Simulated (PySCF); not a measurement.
# C₇H₁₃NO (triplet): open-shell or spin-flip excitations

Aim: compute the open-shell or spin-flip excitations of C₇H₁₃NO (triplet) (`C=C/C(=C\COC)CN`).

Computed with PySCF 2.14.0 and routines of our own; the level stands in each step. Atoms count from 0.

## 1. The starting structure

22 atoms, charge 0, multiplicity 3; geometry from: GFN2-xTB.

## 2. Open-shell or spin-flip excitations: unrestricted TDA wB97X-D/def2-SVP

What the job is given:

```
{"job": {"kind": "uabs", "xc": "wB97X-D", "basis": "def2-SVP", "nstates": 10, "tda": true}, "charge": 0, "multiplicity": 3}
C     -1.665280     2.582895    -1.045031
C     -0.743879     1.883834    -0.318455
C     -0.767794     0.522717    -0.019853
C      0.277816    -0.103984     0.754963
C      1.541084    -0.557190     0.122473
O      2.159656    -1.531977     0.926628
C      3.404428    -1.946192     0.431902
C     -1.938321    -0.351298    -0.439363
N     -3.087125    -0.194943     0.439717
H     -2.543506     2.125236    -1.463405
H     -1.529104     3.631447    -1.237627
H      0.109472     2.432957     0.062115
H      0.114887    -0.419950     1.772644
H      2.232834     0.302300    -0.016419
H      1.347308    -0.955929    -0.893134
H      3.311675    -2.385618    -0.569949
H      3.780232    -2.697097     1.123905
H      4.112511    -1.108275     0.381795
H     -2.257571    -0.096833    -1.453285
H     -1.643781    -1.402556    -0.418306
H     -3.371384     0.778243     0.475628
H     -2.854570    -0.488401     1.382209
```

With the program's defaults for keys left out, this is: unrestricted TDA wB97X-D/def2-SVP, vertical, gas phase, core orbitals frozen in the response.

Command:

```sh
$ OMP_NUM_THREADS=1 python excited_run.py task.json out
```

The driver reads the jobs from task.json and runs them one after another.

The log of the run:

```text
coarse grid: 17816 points
cycle   1  E = -403.8029713568  dE =  1.296e+00  |g| = 4.471e-01  |ddm| = 3.369e+00
cycle   2  E = -403.8171590522  dE = -1.419e-02  |g| = 4.643e-01  |ddm| = 8.235e-01
cycle   3  E = -403.8962241274  dE = -7.907e-02  |g| = 5.082e-02  |ddm| = 4.161e-01
cycle   4  E = -403.8981958763  dE = -1.972e-03  |g| = 2.178e-02  |ddm| = 8.709e-02
cycle   5  E = -403.8987502835  dE = -5.544e-04  |g| = 9.854e-03  |ddm| = 3.956e-02
cycle   6  E = -403.8989351437  dE = -1.849e-04  |g| = 5.149e-03  |ddm| = 2.317e-02
cycle   7  E = -403.8989993859  dE = -6.424e-05  |g| = 2.097e-03  |ddm| = 1.659e-02
cycle   8  E = -403.8990081672  dE = -8.781e-06  |g| = 7.777e-04  |ddm| = 5.661e-03
final grid: 170496 points
cycle   9  E = -403.9616489031  dE = -1.471e-04  |g| = 3.581e-03  |ddm| = 2.772e-02
cycle  10  E = -403.9616564717  dE = -7.569e-06  |g| = 2.704e-03  |ddm| = 7.231e-03
cycle  11  E = -403.9616600487  dE = -3.577e-06  |g| = 8.166e-04  |ddm| = 2.591e-03
cycle  12  E = -403.9616610780  dE = -1.029e-06  |g| = 3.047e-04  |ddm| = 1.927e-03
cycle  13  E = -403.9616612523  dE = -1.743e-07  |g| = 1.816e-04  |ddm| = 7.754e-04
cycle  14  E = -403.9616613110  dE = -5.870e-08  |g| = 6.267e-05  |ddm| = 5.372e-04
cycle  15  E = -403.9616613162  dE = -5.188e-09  |g| = 2.501e-05  |ddm| = 1.430e-04
cycle  16  E = -403.9616613172  dE = -1.014e-09  |g| = 1.113e-05  |ddm| = 6.995e-05
cycle  17  E = -403.9616613174  dE = -1.825e-10  |g| = 3.957e-06  |ddm| = 3.144e-05
converged SCF energy = -403.9616613174

Static polarisability (au): isotropic 88.243, principal 64.684 82.905 117.139

<S^2> of the reference = 2.0374 (exact 2.0000)

Excitations
state   eV       nm        f      <S^2>   main configurations
  1   3.6160    342.9   0.01971   2.046   Hb->Lb 0.80
  2   4.1470    299.0   0.01131   2.037   H-2b->Lb 0.51, Ha->La 0.25, Hb->Lb 0.14
  3   5.0907    243.6   0.02490   2.074   Hb->L+1b 0.87
  4   5.2343    236.9   0.00793   2.063   H-1b->L+1b 0.55, H-1b->Lb 0.34, Hb->L+1b 0.08
  5   5.6427    219.7   0.13354   2.065   Ha->La 0.48, H-1a->La 0.32, H-2b->Lb 0.13
  6   5.8815    210.8   0.00346   2.085   H-1b->Lb 0.54, H-1b->L+1b 0.34
  7   5.8953    210.3   0.15530   2.097   H-1a->La 0.42, H-2b->L+1b 0.20, H-2b->Lb 0.13
  8   6.0707    204.2   0.06440   2.181   H-2b->L+1b 0.58, H-1a->La 0.13
  9   6.1952    200.1   0.00662   2.062   H-4b->Lb 0.70, H-5b->Lb 0.15
 10   6.3815    194.3   0.01222   2.173   H-5b->Lb 0.48, H-3b->Lb 0.12
```

Run time: 1.8 min. Hardware: 1 thread of Arm Neoverse V2, shared host; peak memory 0.84 GiB.

From this job:

| quantity | value |
| --- | --- |
| ⟨S²⟩ | 2.037 |

Löwdin spin populations:

C0 0.54; C1 -0.14; C2 0.54; C3 0.86; C4 0.01; O5 0.00; C6 0.00; C7 0.03; N8 0.04; H9 0.00; H10 0.00; H11 0.00; H12 0.03; H13 0.04; H14 0.03; H15 0.00; H16 0.00; H17 0.00; H18 0.01; H19 0.00; H20 0.00; H21 0.00

## 3. Open-shell or spin-flip excitations: unrestricted TDDFT CAM-B3LYP/def2-SVP

The job, as its differences from that of step 2:

```diff
@@ -1,2 +1,2 @@
-{"job": {"kind": "uabs", "xc": "wB97X-D", "basis": "def2-SVP", "nstates": 10, "tda": true}, "charge": 0, "multiplicity": 3}
+{"job": {"kind": "uabs", "xc": "CAM-B3LYP", "basis": "def2-SVP", "nstates": 15, "tda": false, "scf": {"conv": 1e-06, "fallback": true}}, "charge": 0, "multiplicity": 3}
 C     -1.665280     2.582895    -1.045031
```

Method: unrestricted TDDFT CAM-B3LYP/def2-SVP, vertical, gas phase, core orbitals frozen in the response.

The log of the run:

```text
final grid: 170496 points
cycle   1  E = -403.7847808209  dE =  1.252e+00  |g| = 4.502e-01  |ddm| = 3.410e+00
cycle   2  E = -403.7810448109  dE =  3.736e-03  |g| = 5.124e-01  |ddm| = 9.090e-01
cycle   3  E = -403.8782118536  dE = -9.717e-02  |g| = 5.401e-02  |ddm| = 4.914e-01
cycle   4  E = -403.8800953563  dE = -1.884e-03  |g| = 2.338e-02  |ddm| = 9.376e-02
cycle   5  E = -403.8806248497  dE = -5.295e-04  |g| = 9.413e-03  |ddm| = 4.027e-02
cycle   6  E = -403.8807738865  dE = -1.490e-04  |g| = 5.010e-03  |ddm| = 2.176e-02
cycle   7  E = -403.8808228617  dE = -4.898e-05  |g| = 2.163e-03  |ddm| = 1.440e-02
cycle   8  E = -403.8808311820  dE = -8.320e-06  |g| = 6.835e-04  |ddm| = 5.833e-03
cycle   9  E = -403.8808322244  dE = -1.042e-06  |g| = 3.752e-04  |ddm| = 2.204e-03
cycle  10  E = -403.8808324583  dE = -2.338e-07  |g| = 1.928e-04  |ddm| = 8.459e-04
converged SCF energy = -403.8808324583

Static polarisability (au): isotropic 87.875, principal 64.580 82.501 116.546

<S^2> of the reference = 2.0416 (exact 2.0000)

Excitations
state   eV       nm        f      <S^2>   main configurations
  1   3.6069    343.7   0.01456   2.046   Hb->Lb 0.73, H-2b->Lb 0.12, Ha->La 0.09
  2   4.1001    302.4   0.01126   2.047   H-2b->Lb 0.47, Hb->Lb 0.22, Ha->La 0.21
  3   5.1303    241.7   0.01992   2.092   Hb->L+1b 0.91
  4   5.2788    234.9   0.01115   2.068   H-1b->L+1b 0.51, H-1b->Lb 0.43
  5   5.5443    223.6   0.23308   2.062   Ha->La 0.64, H-2b->Lb 0.27
  6   5.8409    212.3   0.03259   2.245   H-1a->La 0.80
  7   5.8523    211.9   0.00136   2.090   H-1b->Lb 0.52, H-1b->L+1b 0.42
  8   6.0424    205.2   0.00244   2.241   H-2b->L+1b 0.70
  9   6.2280    199.1   0.00360   2.072   H-4b->Lb 0.69, H-5b->Lb 0.12
 10   6.2987    196.8   0.04975   2.287   Ha->L+2a 0.36, H-5b->Lb 0.13, H-1a->L+2a 0.12
 11   6.3233    196.1   0.01029   2.124   Ha->L+1a 0.32, H-1a->L+1a 0.26, Ha->L+2a 0.13
 12   6.3850    194.2   0.01251   2.512   Ha->L+2a 0.26, H-1a->L+2a 0.12, Ha->L+1a 0.11
 13   6.4839    191.2   0.05829   2.334   H-5b->Lb 0.28, H-1a->L+2a 0.13, H-3b->Lb 0.10, H-2b->L+1b 0.10
 14   6.6409    186.7   0.00256   2.675   Hb->L+2b 0.30, H-1a->L+2a 0.20, Ha->L+4a 0.13
 15   6.6835    185.5   0.00779   2.084   H-3b->L+1b 0.31, H-5b->Lb 0.13
```

Wall time 2.9 min (1 thread of Arm Neoverse V2, shared host); peak memory 0.93 GiB.

From this job:

| quantity | value |
| --- | --- |
| ⟨S²⟩ | 2.042 |

## 4. Outcome

| quantity | value |
| --- | --- |
| lowest and brightest state of nearly pure spin, of 10 (step 2, unrestricted TDA wB97X-D/def2-SVP) | 3.62 eV; 5.90 eV, f = 0.155 |
| lowest and brightest state of nearly pure spin, of 15 (step 3, unrestricted TDDFT CAM-B3LYP/def2-SVP) | 3.61 eV; 5.54 eV, f = 0.233 |

**Reading.** States whose ⟨S²⟩ lies well above the reference's are mixtures of spin states, an artefact of the unrestricted response, and are left out of the summary. The lowest state of nearly pure spin runs from 3.61 to 3.62 eV over the runs.
